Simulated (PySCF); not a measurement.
# W(OH)₂: triplet, from a linear start

Aim: relax W(OH)₂ as a triplet from a hand-made linear geometry, check by its vibrations whether the end is a minimum, and collect its spectrum and constants.

The runs use PySCF 2.14.0; PBE0, basis W def2-SVP with ECP60, O def2-SVP, H def2-SVP, scalar-relativistic core potentials, no spin–orbit coupling, density fitting.

## (1) Starting geometry

5 atoms, charge 0, spin multiplicity 3.

Bond lengths: W1–O2 2.000 Å, W1–O3 2.000 Å, O2–H4 0.960 Å, O3–H5 0.960 Å. Angles: O2–W1–O3 180.0°, W1–O2–H4 130.0°, W1–O3–H5 130.0°.

```xyz
5
charge 0 multiplicity 3
W     0.0000    0.0000    0.0000
O     0.0000    0.0000    2.0000
O     0.0000    0.0000   -2.0000
H    -0.7354    0.0000    2.6171
H     0.7354    0.0000   -2.6171
```

## (2) Relaxation: linear start, triplet

One driver script runs all steps and calls PySCF; scf.py shows how it sets up the SCF of each step. The optimiser is the driver's own. Before each start the driver seeks the lowest SCF state from one or more starting densities and follows internal instabilities, so scf.py alone need not reach the same state.

The program finds C2h symmetry in the start, which this walk keeps. The walk stops when the largest gradient is under 0.0003 Eh/bohr and the energy has settled too.

The input, scf.py:

```python
from pyscf import gto, scf, dft
mol = gto.M(atom='''
W      0.000000     0.000000     0.000000
O     -0.000000     0.000000     2.000000
O      0.000000     0.000000    -2.000000
H     -0.735400     0.000000     2.617100
H      0.735400     0.000000    -2.617100''',
    basis={'W': 'def2-SVP', 'O': 'def2-SVP', 'H': 'def2-SVP'},
    ecp={'W': 'def2-SVP'},
    charge=0, spin=2)
mf = dft.UKS(mol, xc='PBE0')
mf.grids.atom_grid = (50, 194)
aux = {'W': 'def2-universal-JKFIT', 'O': 'def2-universal-JKFIT', 'H': 'def2-universal-JKFIT'}
mf = mf.density_fit(auxbasis=aux)
mf.kernel()
```

Energy and gradient, step by step:

```tsv
step	energy (Eh)	change (kJ/mol)	largest symmetric gradient (Eh/bohr)
0	-218.407013	0.00	0.07123
1	-218.427329	-53.34	0.01746
2	-218.431011	-63.01	0.01803
3	-218.434077	-71.06	0.01414
4	-218.436968	-78.65	0.05170
5	-218.442030	-91.94	0.01077
6	-218.443545	-95.92	0.00575
7	-218.444372	-98.09	0.01727
8	-218.444860	-99.37	0.00205
9	-218.444943	-99.59	0.00078
10	-218.444963	-99.64	0.00038
11	-218.444964	-99.64	0.00001
```

The walk ran for 14 s (4 threads, shared host).

After 11 steps and 99.6 kJ/mol it ends at D∞h: O–H 0.957 Å (×2), W–O 1.829 Å (×2); H–O–W 180.0° (×2), O–W–O 180.0°.

## (3) Hessian and properties

On the finer grid the gradient is checked again; gradients at displacements of ±0.01 bohr then give force constants and infrared intensities.

scf.py, as its differences from that of step 2:

```diff
@@ -4,4 +4,4 @@
-O     -0.000000     0.000000     2.000000
-O      0.000000     0.000000    -2.000000
-H     -0.735400     0.000000     2.617100
-H      0.735400     0.000000    -2.617100''',
+O     -0.343331     0.000000     1.796339
+O      0.343331    -0.000000    -1.796339
+H     -0.522917     0.000000     2.735950
+H      0.522917    -0.000000    -2.735950''',
@@ -12 +12 @@
-mf.grids.atom_grid = (50, 194)
+mf.grids.atom_grid = (75, 302)
```

This SCF starts from the last density.

Log of the central SCF (cycles and frontier levels):

```text
init E= -218.444981918376
[... the frontier-level lines of each cycle are left out ...]
cycle= 1 E= -218.444981918347  delta_E= 2.89e-11  |g|= 9.49e-06  |ddm|= 1.54e-05
Extra cycle  E= -218.444981918225  delta_E= 1.22e-10  |g|= 1.94e-05  |ddm|= 2.62e-05
converged SCF energy = -218.444981918225  <S^2> = 2.0173904  2S+1 = 3.0115713
```

The whole step took 15 s.

Geometry: D∞h; O–H 0.957 Å (×2), W–O 1.829 Å (×2); H–O–W 180.0° (×2), O–W–O 180.0°.

Modes, for the most abundant isotopes:

```tsv
symmetry	ω (cm⁻¹)	IR (km/mol)
πu	62	94.1
πu	518	245
πg	543	0.0
σu+	772	212
σg+	822	0.0
σu+	4008	791
σg+	4014	0.0
```

All wavenumbers are real: a minimum.

Constants and moments:

* Dipole moment: 0.00 D
* Highest occupied level: -4.75 eV
* Lowest empty level: -1.41 eV
* Rotational constants: 0.1375 cm⁻¹
* Zero-point energy: 71.0 kJ/mol
* Principal polarisabilities: 61.2, 62.0, 62.0 bohr³
* Atomisation energy without zero-point energy: 1824 kJ/mol
* Principal traceless quadrupole moments about the centre of mass: -9.10, -9.10, 18.19 D Å
* Entropy at 298.15 K and 1 bar (electronic part: spin only): 296.8 J/(mol K)
* Heat capacity Cp at 298.15 K: 70.9 J/(mol K)
* Enthalpy at 298.15 K above 0 K: 15.47 kJ/mol
* Rotational symmetry number: 2
* Spin squared ⟨S²⟩: 2.017

Charges (e) and bond orders:

```
atom  Mulliken  Löwdin  polar tensor  spin (Mulliken)  Mayer order to W1
  W1      0.39   -0.08          0.62             2.12                  –
O2,3     -0.41   -0.08         -0.69            -0.06               1.24
H4,5      0.22    0.12          0.38             0.00               0.03
```

Mulliken populations on W1 (outside its core potential): s 3.48, p 6.21, d 3.83, f 0.09.

## (4) Results

| quantity | value |
| --- | --- |
| minimum | triplet, D∞h |
| geometry | O–H 0.957 Å (×2), W–O 1.829 Å (×2); H–O–W 180.0° (×2), O–W–O 180.0° |
| wavenumbers (cm⁻¹) | 62 (πu), 518 (πu), 543 (πg), 772 (σu+), 822 (σg+), 4008 (σu+), 4014 (σg+) |
| dipole moment | 0.00 D |
| highest occupied, lowest empty level (either spin) | -4.75, -1.41 eV |
| polar-tensor charge of W1 | +0.62 e |
| zero-point energy | 71.0 kJ/mol |
| entropy at 298.15 K | 296.8 J/(mol K) |
| atomisation energy (no zero-point energy) | 1824 kJ/mol |
| ⟨S²⟩ | 2.017 |

**Reading.** The linear start (C2h) ends in a minimum of D∞h symmetry. In the infrared the band at 4008 cm⁻¹ (σu+) leads. The dipole vanishes although W1 carries +0.6 e by the polar tensor: the bond dipoles cancel. Most of the spin sits on W1 (Mulliken spin 2.12, against 2 for the whole molecule). Only this shape and spin were tried, so other structures or states may lie lower. Take wavenumbers under 90 cm⁻¹ as rough. Open d and f shells are described by one determinant, and the ground state may have another occupation or spin. A two-component treatment could change these values noticeably.

The search up to here took 36 s.
